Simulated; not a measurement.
# BiH2: what a guessed cell relaxes into, part 2 of 4

The task: take a trial cell of BiH2 to zero force and stress, then test the end with a random kick.

DFT PBE, scalar-relativistic, plane waves, PAW. The steps go on from the part before.

### 4 Coarse relaxation, continued

The end of the coarse run is made exact in the group found at a tolerance of 0.06 Å and reduced to its primitive cell.

input.yaml

```yaml
crystal:
  lattice:
    - [3.8949225222, 0.0, 0.0]
    - [-1.9474612611, 3.37310185, 0.0]
    - [0.0, 0.0, 3.5146051677]
  atoms:
    - { symbol: Bi, position: [0.0, 0.0, 0.0] }
    - { symbol: H, position: [0.3333333333, 0.6666666667, 0.0] }
    - { symbol: H, position: [0.6666666667, 0.3333333333, 0.0] }
basis:
  ecutwfc: 420
kpoints:
  mp_grid: { grid: [6, 6, 6] }
hamiltonian:
  xc: pbe
scf:
  occupations: { method: gaussian, width: 0.1 }
  lower_state_search: "off"
output:
  forces: true
  stress: true
  eigenvalues: true
relax:
  adjacent_minimum: "off"
  f_tol: 0.04
  max_steps: 70
  cell: { stress_tol: 0.4 }
```

On the command line:

```sh
$ dft run input.yaml --threads 1 --pin off --max-ram 2048MiB --backend cpu --events-out ev --progress --plain --runs-dir out
```

The log of the run (excerpt; [...] marks lines left out):

```text
[...]
relax step   6: F+E_penalty+E_count = -12426.49280358 eV  Δ(F+E_penalty+E_count) = +9.822e-4 eV  max|allowed force component| = 3.132e-19 eV/Å  Δτ_max = 0.0000 Å  P = +0.103 GPa  Ω = 43.797 Å³  stress off target by 1.77e-1 GPa  SCF on the basis re-selected at this cell (its energy is not [...]
SCF converged after 4 iterations
Free energy (F): -12426.492804 eV
[...]
E sigma→0 (E₀):  -12426.491190 eV
[...]
    - [3.9609721187425753, -1.3939475812550643e-33, -1.9515266137570903e-33]
    - [-1.9804860593712876, 3.4303024785129423, 1.9108719588655185e-34]
    - [-2.515672825149193e-33, -5.660263856585684e-34, 3.2233652265422497]
  atoms:
    - { symbol: Bi, position: [5.913411903084384e-35, 5.233864439508865e-35, -5.092207257959528e-35] }
    - { symbol: H, position: [0.33333333333333326, 0.6666666666666665, 2.419454828823734e-35] }
    - { symbol: H, position: [0.6666666666666666, 0.33333333333333326, 2.672752429135795e-35] }
```

It took 12 s on 1 thread of Arm Neoverse N1, shared host; peak memory 0.29 GiB.

### 5 Full relaxation

The end of the coarse run is made exact in the group found at a tolerance of 0.06 Å and reduced to its primitive cell.

input.yaml

```yaml
crystal:
  lattice:
    - [3.9609721187, 0.0, 0.0]
    - [-1.9804860594, 3.4303024785, 0.0]
    - [0.0, 0.0, 3.2233652265]
  atoms:
    - { symbol: Bi, position: [0.0, 0.0, 0.0] }
    - { symbol: H, position: [0.3333333333, 0.6666666667, 0.0] }
    - { symbol: H, position: [0.6666666667, 0.3333333333, 0.0] }
basis:
  ecutwfc: 420
kpoints:
  mp_grid: { grid: [12, 12, 14] }
hamiltonian:
  xc: pbe
scf:
  occupations: { method: gaussian, width: 0.1 }
output:
  forces: true
  stress: true
  eigenvalues: true
  write_density: true
  write_potential: true
  elf: true
  volumetric_format: npy
relax:
  adjacent_minimum: "off"
  f_tol: 0.01
  max_steps: 80
  cell: { stress_tol: 0.05 }
```

On the command line:

```sh
$ dft run input.yaml --threads 1 --pin off --max-ram 2048MiB --backend cpu --events-out ev --progress --plain --runs-dir out
```

The log of the run:

```text
Warning: RAYON_NUM_THREADS=1 ignored (pool sized by the plan → 1); use --threads N
[... 9 set-up lines as earlier in the session ...]
Crystal: 3 atoms, lattice volume = 43.797 Å³
Basis set: ecut = 420 eV, 899 PW (Γ), exchange–correlation on 54×54×48 points (8 copies of the dense FFT grid, shifted against one another)
Bands: 13, of which v1, the nominal top of the filled ones, is band 9 counted from 1 (8 counted from 0)
[... 1 set-up line as earlier in the session ...]
Space group: P6/mmm (ITA 191), of the structure as read, at distance tolerance 3.5e-5 Å
k-points: 152 of 2016
[... 8 set-up lines as earlier in the session ...]
SCF iter   1: F=—  HF=-12426.490125 eV  |F-HF|=—  |Δ(HF+E_count)|=         —  Δρ=8.30e-3  dr2=3.97e-2  ethr=1.77e-3  ⟨swp⟩=5.3  Hψ=10456  notcnv=0
preconditioner: auto → none  [metal: Δε(μ)=0.012 eV  Ē_g=21.145 eV  σ=0.100 eV  W_gap=0.07  n_scr=8 (ndim 8)  ℏωp=23.1 eV  f_vac=0.000  D(μ)=0.65/eV (n_scr^D=0)  sad-step TF]
SCF iter   2: F=—  HF=-12426.484083 eV  |F-HF|=—  |Δ(HF+E_count)|=   6.04e-3  Δρ=6.25e-3  dr2=2.33e-2  ethr=2.34e-4  ⟨swp⟩=1.0  Hψ=3199  notcnv=0  defer=1
SCF iter   3: F=—  HF=-12426.478095 eV  |F-HF|=—  |Δ(HF+E_count)|=   5.99e-3  Δρ=2.04e-3  dr2=1.99e-3  ethr=1.37e-4  ⟨swp⟩=1.2  Hψ=1957  notcnv=0  defer=1
SCF iter   4: F=—  HF=-12426.477596 eV  |F-HF|=—  |Δ(HF+E_count)|=   4.99e-4  Δρ=5.48e-4  dr2=5.39e-5  ethr=1.17e-5  ⟨swp⟩=2.0  Hψ=2219  notcnv=0  defer=1
SCF iter   5: F=—  HF=-12426.477705 eV  |F-HF|=—  |Δ(HF+E_count)|=   1.09e-4  Δρ=1.68e-4  dr2=1.38e-5  ethr=3.17e-7  ⟨swp⟩=2.0  Hψ=3211  notcnv=0  defer=2
SCF iter   6: F=—  HF=-12426.477701 eV  |F-HF|=—  |Δ(HF+E_count)|=   4.52e-6  Δρ=3.40e-5  dr2=4.09e-7  ethr=8.14e-8  ⟨swp⟩=2.0  Hψ=2945  notcnv=0  defer=2
SCF iter   7: F=-12426.477701 eV  HF=-12426.477701 eV  |F-HF|=3.36e-9  |Δ(HF+E_count)|=   8.33e-8  Δρ=4.11e-6  dr2=5.84e-9  ethr=5.88e-10  ⟨swp⟩=11.9  Hψ=15537  notcnv=0
SCF 1 converged in 7 iterations: F = -12426.477701 eV  dr2 = 5.84e-9
  Residual-converged pass: ⟨swp⟩=1.1  Hψ=2596  notcnv=0  max |occ|·‖R‖ = 7.1e-9 eV (tolerance 1.0e-8 eV)  dr2=5.84e-9  dr2_onsite=1.08e-9  max |Δocc| = 3.1e-9
relax step   1: F+E_penalty+E_count = -12426.47770088 eV  Δ(F+E_penalty+E_count) = +0.000e0 eV  max|allowed force component| = 8.674e-19 eV/Å  Δτ_max = 0.0000 Å  P = +0.510 GPa  Ω = 43.797 Å³  (7 SCF iters, dr2 threshold 1.00e-7 eV, accepted)
Crystal: 3 atoms, lattice volume = 45.254 Å³
Basis set: ecut = 420 eV, 935 PW (Γ), exchange–correlation on 54×54×48 points (8 copies of the dense FFT grid, shifted against one another)
[... 2 set-up lines as earlier in the session ...]
iter 1 solved again at ethr=6.41e-6 eV; its pass at ethr=3.10e-3 eV (dr2=1.09e-3 eV) is discarded
SCF iter   1: F=—  HF=-12426.485993 eV  |F-HF|=—  |Δ(HF+E_count)|=         —  Δρ=1.50e-3  dr2=1.06e-3  ethr=6.41e-6  ⟨swp⟩=2.2  Hψ=16654  notcnv=0
preconditioner: auto → none  [metal: Δε(μ)=0.025 eV  Ē_g=10.776 eV  σ=0.100 eV  W_gap=0.14  n_scr=8 (ndim 8)  ℏωp=14.6 eV  f_vac=0.000  D(μ)=0.67/eV (n_scr^D=0)]
SCF iter   2: F=—  HF=-12426.486599 eV  |F-HF|=—  |Δ(HF+E_count)|=   6.06e-4  Δρ=8.12e-4  dr2=2.30e-4  ethr=6.21e-6  ⟨swp⟩=2.0  Hψ=2229  notcnv=0
SCF iter   3: F=—  HF=-12426.486903 eV  |F-HF|=—  |Δ(HF+E_count)|=   3.04e-4  Δρ=1.24e-4  dr2=4.64e-6  ethr=1.35e-6  ⟨swp⟩=2.0  Hψ=2449  notcnv=0
iter 4 did not close the SCF: its close was put off for the readings that it lacked (scf_convergence_deferred on its scf_iter line)
SCF iter   4: F=-12426.486909 eV  HF=-12426.486909 eV  |F-HF|=4.17e-8  |Δ(HF+E_count)|=   6.03e-6  Δρ=1.48e-5  dr2=9.30e-8  ethr=2.73e-8  ⟨swp⟩=2.0  Hψ=2455  notcnv=0
iter 5 did not close the SCF: its close was put off for the readings that it lacked (scf_convergence_deferred on its scf_iter line)
SCF iter   5: F=-12426.486909 eV  HF=-12426.486909 eV  |F-HF|=1.77e-9  |Δ(HF+E_count)|=   3.68e-9  Δρ=4.83e-6  dr2=5.39e-9  ethr=5.47e-10  ⟨swp⟩=2.0  Hψ=3255  notcnv=0
SCF iter   6: F=-12426.486909 eV  HF=-12426.486909 eV  |F-HF|=1.75e-10  |Δ(HF+E_count)|=   3.62e-9  Δρ=6.53e-7  dr2=8.39e-11  ethr=3.17e-11  ⟨swp⟩=5.9  Hψ=10999  notcnv=0
the search or the solves at the SCF's close seem to have found levels that the self-consistency loop had missed (the run counts 1). By its estimate they hold under 1e-12 electrons; where the run keeps them, the occupations were computed again with them
SCF 2 converged in 6 iterations: F = -12426.486909 eV  dr2 = 8.39e-11
relax step   2: F+E_penalty+E_count = -12426.48690939 eV  Δ(F+E_penalty+E_count) = -9.209e-3 eV  max|allowed force component| = 5.301e-19 eV/Å  Δτ_max = 0.0000 Å  P = -0.258 GPa  Ω = 45.254 Å³  energy of the carried Pulay correction = -9.933e-4 eV  (6 SCF iters, dr2 threshold 3.00e-7 eV, accepted)
Crystal: 3 atoms, lattice volume = 44.792 Å³
iter 1 solved again at ethr=4.62e-7 eV; its pass at ethr=3.10e-3 eV (dr2=7.85e-5 eV) is discarded
SCF iter   1: F=—  HF=-12426.490716 eV  |F-HF|=—  |Δ(HF+E_count)|=         —  Δρ=4.61e-4  dr2=7.62e-5  ethr=4.62e-7  ⟨swp⟩=2.5  Hψ=16070  notcnv=0
preconditioner: auto → none  [metal: Δε(μ)=0.035 eV  Ē_g=10.804 eV  σ=0.100 eV  W_gap=0.19  n_scr=8 (ndim 8)  ℏωp=14.7 eV  f_vac=0.000  D(μ)=0.62/eV (n_scr^D=0)]
SCF iter   2: F=—  HF=-12426.490780 eV  |F-HF|=—  |Δ(HF+E_count)|=   6.38e-5  Δρ=2.55e-4  dr2=1.97e-5  ethr=4.48e-7  ⟨swp⟩=1.9  Hψ=2158  notcnv=0
iter 3 did not close the SCF: its close was put off for the readings that it lacked (scf_convergence_deferred on its scf_iter line)
SCF iter   3: F=-12426.490807 eV  HF=-12426.490807 eV  |F-HF|=1.69e-7  |Δ(HF+E_count)|=   2.68e-5  Δρ=2.43e-5  dr2=1.62e-7  ethr=1.16e-7  ⟨swp⟩=2.0  Hψ=2463  notcnv=0
iter 4 did not close the SCF: its close was put off for the readings that it lacked (scf_convergence_deferred on its scf_iter line)
SCF iter   4: F=-12426.490807 eV  HF=-12426.490807 eV  |F-HF|=2.02e-9  |Δ(HF+E_count)|=   2.00e-7  Δρ=3.84e-6  dr2=5.93e-9  ethr=9.55e-10  ⟨swp⟩=2.2  Hψ=2890  notcnv=0
iter 5 did not close the SCF: its close was put off for the readings that it lacked (scf_convergence_deferred on its scf_iter line)
SCF iter   5: F=-12426.490807 eV  HF=-12426.490807 eV  |F-HF|=1.73e-10  |Δ(HF+E_count)|=  5.20e-10  Δρ=1.17e-6  dr2=2.92e-10  ethr=3.49e-11  ⟨swp⟩=2.0  Hψ=3254  notcnv=0
SCF iter   6: F=-12426.490807 eV  HF=-12426.490807 eV  |F-HF|=5.46e-12  |Δ(HF+E_count)|=  3.69e-10  Δρ=1.50e-7  dr2=4.07e-12  ethr=1.72e-12  ⟨swp⟩=4.9  Hψ=9959  notcnv=0
SCF 3 converged in 6 iterations: F = -12426.490807 eV  dr2 = 4.07e-12
relax step   3: F+E_penalty+E_count = -12426.49080733 eV  Δ(F+E_penalty+E_count) = -3.898e-3 eV  max|allowed force component| = 1.494e-18 eV/Å  Δτ_max = 0.0000 Å  P = -0.089 GPa  Ω = 44.792 Å³  energy of the carried Pulay correction = -6.815e-4 eV  (6 SCF iters, dr2 threshold 3.00e-7 eV, accepted)
Crystal: 3 atoms, lattice volume = 44.647 Å³
iter 1 solved again at ethr=1.43e-7 eV; its pass at ethr=3.10e-3 eV (dr2=2.42e-5 eV) is discarded
SCF iter   1: F=—  HF=-12426.490927 eV  |F-HF|=—  |Δ(HF+E_count)|=         —  Δρ=2.01e-4  dr2=2.13e-5  ethr=1.43e-7  ⟨swp⟩=3.1  Hψ=14208  notcnv=0
preconditioner: auto → none  [metal: Δε(μ)=0.035 eV  Ē_g=10.822 eV  σ=0.100 eV  W_gap=0.20  n_scr=8 (ndim 8)  ℏωp=14.7 eV  f_vac=0.000  D(μ)=0.62/eV (n_scr^D=0)]
SCF iter   2: F=—  HF=-12426.490929 eV  |F-HF|=—  |Δ(HF+E_count)|=   2.05e-6  Δρ=9.74e-5  dr2=4.54e-6  ethr=1.25e-7  ⟨swp⟩=1.0  Hψ=1984  notcnv=0
SCF iter   3: F=—  HF=-12426.490928 eV  |F-HF|=—  |Δ(HF+E_count)|=   9.47e-7  Δρ=1.27e-5  dr2=4.73e-8  ethr=2.67e-8  ⟨swp⟩=1.4  Hψ=2039  notcnv=0
iter 4 did not close the SCF: its close was put off for the readings that it lacked (scf_convergence_deferred on its scf_iter line)
SCF iter   4: F=-12426.490928 eV  HF=-12426.490928 eV  |F-HF|=1.97e-9  |Δ(HF+E_count)|=  1.40e-10  Δρ=3.01e-6  dr2=2.14e-9  ethr=2.78e-10  ⟨swp⟩=2.0  Hψ=2496  notcnv=0
iter 5 did not close the SCF: its close was put off for the readings that it lacked (scf_convergence_deferred on its scf_iter line)
SCF iter   5: F=-12426.490928 eV  HF=-12426.490928 eV  |F-HF|=4.55e-10  |Δ(HF+E_count)|=   2.73e-9  Δρ=1.10e-6  dr2=4.80e-10  ethr=1.26e-11  ⟨swp⟩=2.0  Hψ=3270  notcnv=0
SCF iter   6: F=-12426.490928 eV  HF=-12426.490928 eV  |F-HF|=1.82e-12  |Δ(HF+E_count)|=  1.64e-10  Δρ=1.38e-7  dr2=6.23e-12  ethr=2.82e-12  ⟨swp⟩=5.5  Hψ=9999  notcnv=0
SCF 4 converged in 6 iterations: F = -12426.490928 eV  dr2 = 6.23e-12
relax step   4: F+E_penalty+E_count = -12426.49092766 eV  Δ(F+E_penalty+E_count) = -1.203e-4 eV  max|allowed force component| = 1.205e-18 eV/Å  Δτ_max = 0.0000 Å  P = +0.056 GPa  Ω = 44.647 Å³  energy of the carried Pulay correction = -5.862e-4 eV  (6 SCF iters, accepted)
Crystal: 3 atoms, lattice volume = 44.694 Å³
iter 1 solved again at ethr=1.88e-8 eV; its pass at ethr=3.10e-3 eV (dr2=3.19e-6 eV) is discarded
SCF iter   1: F=—  HF=-12426.490900 eV  |F-HF|=—  |Δ(HF+E_count)|=         —  Δρ=8.36e-5  dr2=3.32e-6  ethr=1.88e-8  ⟨swp⟩=2.6  Hψ=14114  notcnv=0
preconditioner: auto → none  [metal: Δε(μ)=0.037 eV  Ē_g=10.816 eV  σ=0.100 eV  W_gap=0.20  n_scr=8 (ndim 8)  ℏωp=14.7 eV  f_vac=0.000  D(μ)=0.62/eV (n_scr^D=0)]
SCF iter   2: F=—  HF=-12426.490905 eV  |F-HF|=—  |Δ(HF+E_count)|=   5.00e-6  Δρ=4.22e-5  dr2=7.75e-7  ethr=1.88e-8  ⟨swp⟩=1.0  Hψ=1977  notcnv=0
iter 3 did not close the SCF: its close was put off for the readings that it lacked (scf_convergence_deferred on its scf_iter line)
SCF iter   3: F=-12426.490905 eV  HF=-12426.490905 eV  |F-HF|=2.44e-9  |Δ(HF+E_count)|=   1.82e-7  Δρ=4.67e-6  dr2=4.87e-9  ethr=4.56e-9  ⟨swp⟩=1.7  Hψ=2101  notcnv=0
iter 4 did not close the SCF: its close was put off for the readings that it lacked (scf_convergence_deferred on its scf_iter line)
SCF iter   4: F=-12426.490905 eV  HF=-12426.490905 eV  |F-HF|=6.55e-11  |Δ(HF+E_count)|=   3.68e-9  Δρ=1.09e-6  dr2=3.76e-10  ethr=2.86e-11  ⟨swp⟩=2.1  Hψ=3225  notcnv=0
iter 5 did not close the SCF: its close was put off for the readings that it lacked (scf_convergence_deferred on its scf_iter line)
SCF iter   5: F=-12426.490905 eV  HF=-12426.490905 eV  |F-HF|=1.64e-11  |Δ(HF+E_count)|=  2.11e-10  Δρ=2.23e-7  dr2=1.24e-11  ethr=2.21e-12  ⟨swp⟩=2.0  Hψ=3262  notcnv=0
SCF iter   6: F=-12426.490905 eV  HF=-12426.490905 eV  |F-HF|=1.82e-12  |Δ(HF+E_count)|=  2.55e-11  Δρ=2.09e-8  dr2=1.05e-13  ethr=1.00e-12  ⟨swp⟩=5.0  Hψ=8613  notcnv=0
SCF 5 converged in 6 iterations: F = -12426.490905 eV  dr2 = 1.05e-13
relax step   5: F+E_penalty+E_count = -12426.49090516 eV  Δ(F+E_penalty+E_count) = +2.250e-5 eV  max|allowed force component| = 6.264e-19 eV/Å  Δτ_max = 0.0000 Å  P = +0.002 GPa  Ω = 44.694 Å³  energy of the carried Pulay correction = -6.173e-4 eV  (6 SCF iters, accepted)
Initial wavefunctions: pseudopotential atomic-orbital guess (no wavefunctions were taken with the density)
iter 1 solved again at ethr=2.53e-7 eV; its pass at ethr=3.10e-3 eV (dr2=4.30e-5 eV) is discarded
SCF iter   1: F=—  HF=-12426.491238 eV  |F-HF|=—  |Δ(HF+E_count)|=         —  Δρ=2.16e-4  dr2=7.67e-7  ethr=2.53e-7  ⟨swp⟩=3.6  Hψ=16450  notcnv=0
SCF iter   2: F=—  HF=-12426.491525 eV  |F-HF|=—  |Δ(HF+E_count)|=   2.87e-4  Δρ=1.08e-4  dr2=1.82e-7  ethr=4.51e-9  ⟨swp⟩=2.0  Hψ=2601  notcnv=0
SCF iter   3: F=—  HF=-12426.491611 eV  |F-HF|=—  |Δ(HF+E_count)|=   8.67e-5  Δρ=3.36e-6  dr2=3.74e-10  ethr=1.07e-9  ⟨swp⟩=2.0  Hψ=2459  notcnv=0
iter 4 did not close the SCF: its close was put off for the readings that it lacked (scf_convergence_deferred on its scf_iter line)
SCF iter   4: F=-12426.491611 eV  HF=-12426.491611 eV  |F-HF|=3.24e-10  |Δ(HF+E_count)|=   6.88e-8  Δρ=3.10e-7  dr2=1.65e-11  ethr=2.20e-12  ⟨swp⟩=2.1  Hψ=3241  notcnv=0
iter 5 did not close the SCF: its close was put off for the readings that it lacked (scf_convergence_deferred on its scf_iter line)
SCF iter   5: F=-12426.491611 eV  HF=-12426.491611 eV  |F-HF|=4.18e-11  |Δ(HF+E_count)|=  2.89e-10  Δρ=1.05e-7  dr2=1.43e-12  ethr=1.00e-12  ⟨swp⟩=1.4  Hψ=2328  notcnv=0
iter 6 did not close the SCF: its close was put off for the readings that it lacked (scf_convergence_deferred on its scf_iter line)
SCF iter   6: F=-12426.491611 eV  HF=-12426.491611 eV  |F-HF|=5.46e-12  |Δ(HF+E_count)|=  4.37e-11  Δρ=4.04e-8  dr2=2.49e-13  ethr=1.00e-12  ⟨swp⟩=1.0  Hψ=1976  notcnv=0
iter 7 did not close the SCF: its close was put off for the readings that it lacked (scf_convergence_deferred on its scf_iter line)
SCF iter   7: F=-12426.491611 eV  HF=-12426.491611 eV  |F-HF|=7.28e-12  |Δ(HF+E_count)|=  3.64e-12  Δρ=1.05e-8  dr2=2.20e-14  ethr=1.00e-12  ⟨swp⟩=1.0  Hψ=1976  notcnv=0
SCF iter   8: F=-12426.491611 eV  HF=-12426.491611 eV  |F-HF|=0.00e0  |Δ(HF+E_count)|=  3.64e-12  Δρ=1.38e-9  dr2=5.73e-16  ethr=1.00e-12  ⟨swp⟩=3.0  Hψ=7041  notcnv=0
SCF 6 converged in 8 iterations: F = -12426.491611 eV  dr2 = 5.73e-16
relax step   6: F+E_penalty+E_count = -12426.49161139 eV  Δ(F+E_penalty+E_count) = -7.062e-4 eV  max|allowed force component| = 9.396e-19 eV/Å  Δτ_max = 0.0000 Å  P = +0.011 GPa  Ω = 44.694 Å³  stress off target by 2.70e-2 GPa  SCF on the basis re-selected at this cell (its energy is not comparable with the rows above)  (8 SCF iters)
basis re-selected at this cell: Δ(F+E_penalty+E_count) = -7.062e-4 eV, ΔP = +0.010 GPa vs the last step (what re-selecting the basis moved, of the pressure what is left beyond the Pulay correction that the steps carried, after the strain that the cell walked since its last selection, with what the two solves' SCF thresholds leave and, on support functions, any second-order correction that the steps lacked; it is no measure of the basis error at this ecutwfc). This SCF's stress stands 2.70e-2 GPa from its target on what of the cell is left free (relax.cell.stress_tol is 5.00e-2 GPa) and its largest allowed force component is 9.40e-19 eV/Å (relax.f_tol is 1.00e-2 eV/Å): within both
SCF converged after 8 iterations
Free energy (F): -12426.491611 eV
Harris-Foulkes:  -12426.491611 eV  (|F-HF|=0.00e0)
Internal energy: -12426.488506 eV  (E = F + TS)
E sigma→0 (E₀):  -12426.490059 eV
Entropy (-TS):   -0.003105 eV (-1.035 meV/atom)
Fermi energy:    7.534659 eV
--- Per-component energies (eV) ---
  E_band       = -138.053606
  E_kinetic    = 327.160619
  E_local      = -1646.530501  (includes V_loc(G=0)·N_el)
  E_nonlocal   = 564.152891
  E_hartree    = 535.685154
  E_xc         = -168.726852
  E_vxc        = -166.707543  (∫ρ·V_xc dr)
  E_paw        = -10664.114617  (= ΣΔE_a)
  E_vpaw       = -287.496745  (= ΣTr[D̂ρ^β])
  E_aug_tail   = -0.002633  (compensation charges beyond the density's cutoff)
  E_ewald      = -1374.112567
  E_smearing   = -0.003105  (= −TS)
  E_closure    = 0.000000  (closes the sum)
  Σ components = -12426.491611   (vs F -12426.491611, Δ=0.00e0)
--- Forces (eV/Å), atoms counted from 1 ---
  atom   1  Bi     0.00000000     0.00000000     0.00000000
  atom   2  H      0.00000000    -0.00000000     0.00000000
  atom   3  H     -0.00000000     0.00000000     0.00000000
  max |Σ_I F_I| component: 4.34e-19 eV/Å
--- Stress (GPa, compression-positive) ---
        0.003248       0.000000       0.000000
        0.000000       0.003248       0.000000
        0.000000       0.000000       0.027046
  P = ⅓ Tr σ = 0.0112 GPa (0.112 kbar)
--- Band table (eV; the first three rows and the last of 152) ---
  k-point 0: bands = ["-15.4848", "-15.3972", "-15.3972", "-15.3032", "-15.3032", "-5.3521", "7.2474", "7.5007", "8.9956", "8.9956", "10.8354", "14.2383", "14.8345"]
  k-point 1: bands = ["-15.4737", "-15.3968", "-15.3968", "-15.3067", "-15.3067", "-5.2998", "7.2627", "7.5225", "9.0559", "9.0559", "10.0115", "14.8881", "14.8881"]
  k-point 2: bands = ["-15.4426", "-15.3958", "-15.3958", "-15.3164", "-15.3164", "-5.1461", "7.2370", "7.5834", "8.6445", "9.2309", "9.2309", "15.0481", "15.0481"]
  k-point 151: bands = ["-15.3869", "-15.3869", "-15.3733", "-15.3733", "-15.2138", "-1.7603", "2.9467", "2.9467", "5.0293", "11.3673", "11.3673", "14.2449", "14.2449"]
--- Relaxed structure (5 steps of the walk, 5 accepted, 1 SCFs on fresh bases) ---
  F+E_penalty+E_count = -12426.49161139 eV   max|allowed force component| = 9.396e-19 eV/Å   (the final SCF, on the basis selected at the relaxed cell)
  cell:  # Å, volume = 44.6943 Å³
    - [3.9395276315685743, 2.871123819179593e-11, 0.0]
    - [-1.969763815809152, 3.411731007834773, 0.0]
    - [0.0, 0.0, 3.325317418873928]
  atoms:
    - { symbol: Bi, position: [-6.059778803498046e-35, -6.708598568144217e-35, 0.0] }
    - { symbol: H, position: [0.3333333333333333, 0.6666666666666666, 0.0] }
    - { symbol: H, position: [0.6666666666666667, 0.3333333333333333, 0.0] }
```

It took 54 s on 1 thread of Arm Neoverse N1, shared host; peak memory 0.38 GiB.

The steps of the relaxation:

```
step  E - E(step 1) (eV/cell)  largest force component (eV/Å)  pressure (GPa)  volume (Å³)
   1                   0.0000                          0.0000            0.51        43.80
   2                  -0.0092                          0.0000           -0.26        45.25
   3                  -0.0131                          0.0000           -0.09        44.79
   4                  -0.0132                          0.0000            0.06        44.65
   5                  -0.0132                          0.0000            0.00        44.69
   6                  -0.0139                          0.0000            0.01        44.69
```

Step 1 is the start. Step 6 repeats the geometry before it on a plane-wave basis chosen anew for that cell, so its energy need not be comparable with the rows above.

|  | before | after | change |
| --- | --- | --- | --- |
| a (Å) | 3.961 | 3.940 | -0.5 % |
| b (Å) | 3.961 | 3.940 | -0.5 % |
| c (Å) | 3.223 | 3.325 | +3.2 % |
| volume (Å³/atom) | 14.60 | 14.90 | +2.0 % |
| shortest distance (Å) | 2.287 | 2.274 | -0.5 % |
| space group (0.01 Å) | P6/mmm | P6/mmm | same |

Forces and stress were held to the start's 24 operations: a distortion of lower symmetry was not tested.

Density in a lattice plane of the grid's cell (edges 3.94 and 3.94 Å, at 0.000 of the third edge), which holds Bi and H.

Ten even steps from '0' (0.14 e/Å³) to '9' (8.20 e/Å³):
```
976420000000000000124689
754210000000000000134677
431000000000000000124555
210000000000000000112332
000000000000000000011111
000000011110000000000000
000000011100000000000000
000000011000000000000000
000000000000000000000000
000000000000000000000000
000000000000000000000000
000000000000000011000000
000000000000000111000000
000000000000001111000000
011111000000000000000000
223321100000000000000001
455542100000000000000013
777643100000000000001245
998642100000000000002467
997531000000000000013579
```
Columns run along the first of these edges and rows up along the second, over one cell in 24 and 20 even steps from the bottom left corner. Atoms in the plane (fractional): Bi at (1.00, 1.00), H at (0.33, 0.67), H at (0.67, 0.33).

ELF in the same plane.

Ten even steps from '0' (0.08) to '9' (1.00):
```
000233221111111122332000
012332222344432223331000
233322235788643223332111
333222479999853223333333
322235899999853222333333
212358999999842222233322
112479999999632111222221
113689999997421112222211
013689999874111234444321
013578887531013578887531
012344443211147899998631
111222221112479999998631
112222211123699999997421
222333222224899999985321
333333322235899999853222
333333332235899997422233
211123332234688753222333
000013332223444322223321
000023322111111112233200
410123321110001112332101
```
Columns run along the first of these edges and rows up along the second, over one cell in 24 and 20 even steps from the bottom left corner. Atoms in the plane (fractional): Bi at (1.00, 1.00), H at (0.33, 0.67), H at (0.67, 0.33).

Both are smooth fields of the valence electrons: close to the nuclei they are not physical.

Outside the cores ELF peaks at 1.00 at H; 0.51 beside Bi, off the lines to its neighbours, 1.4 Å from Bi.

[end of part 2 of 4]
